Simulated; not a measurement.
# SnAs2: the cost of one run

Program: an electronic-structure code. Level of theory: DFT LDA, scalar-relativistic, plane waves, PAW. These are calculated values, not measurements.

1 further run of the same task is left out (set aside as unsound or not needed). Runs told in other sessions of the task aren't counted.

**1. The system as given**

It takes space group Pnnm (No. 58, orthorhombic). Conventional cell: a = 5.392 Å, b = 6.127 Å, c = 2.950 Å, α = 90.00°, β = 90.00°, γ = 90.00°. Around As (site symmetry m) lie 3 Ru at 2.42 to 2.45 Å and 1 As at 2.48 Å. Ru (site symmetry 2/m) is surrounded by 6 As at 2.42 to 2.45 Å.

As a file:

```cif
data_structure
_symmetry_space_group_name_H-M 'P 1'
_symmetry_Int_Tables_number 1
_cell_length_a 5.3922
_cell_length_b 6.1274
_cell_length_c 2.9501
_cell_angle_alpha 90.000
_cell_angle_beta 90.000
_cell_angle_gamma 90.000
_cell_volume 97.47
loop_
_atom_site_label
_atom_site_type_symbol
_atom_site_fract_x
_atom_site_fract_y
_atom_site_fract_z
_atom_site_occupancy
As1 As 0.17077 0.36503 0.00000 1
As2 As 0.82923 0.63497 0.00000 1
As3 As 0.67077 0.13497 0.50000 1
As4 As 0.32923 0.86503 0.50000 1
Ru1 Ru 0.00000 0.00000 0.00000 1
Ru2 Ru 0.50000 0.50000 0.50000 1
```

It is the result of an earlier relaxation at this level (volume 16.24 Å³/atom; gap on the mesh: 0.43 eV).

**2. Swap Ru → Sn**

SnAs2 starts from the relaxed positions of As2Ru, with all lengths scaled by 0.988, a guess from tabulated radii.

**3. A first look at the start (SnAs2)**

File input.yaml:

```yaml
crystal:
  lattice:
    - [5.3263146642, 0.0, 0.0]
    - [0.0, 6.0524801799, 0.0]
    - [0.0, 0.0, 2.9140166752]
  atoms:
    - { symbol: As, position: [0.1707695296, 0.3650340678, 0.0] }
    - { symbol: As, position: [0.8292304704, 0.6349659322, 0.0] }
    - { symbol: As, position: [0.6707695296, 0.1349659322, 0.5] }
    - { symbol: As, position: [0.3292304704, 0.8650340678, 0.5] }
    - { symbol: Sn, position: [0.0, 0.0, 0.0] }
    - { symbol: Sn, position: [0.5, 0.5, 0.5] }
basis:
  ecutwfc: 420
kpoints:
  mp_grid: { grid: [4, 4, 6] }
hamiltonian:
  xc: lda
scf:
  occupations: { method: gaussian, width: 0.1 }
output:
  forces: true
  stress: true
  eigenvalues: true
```

Launch:

```console
> dft run input.yaml --threads 1 --pin off --max-ram 2560MiB --backend cpu --events-out ev --progress --plain --runs-dir out
```

What time and memory should one allow on 1 thread of Arm Neoverse V2, shared host?

About 9.2 s, with a peak of 0.42 GiB.
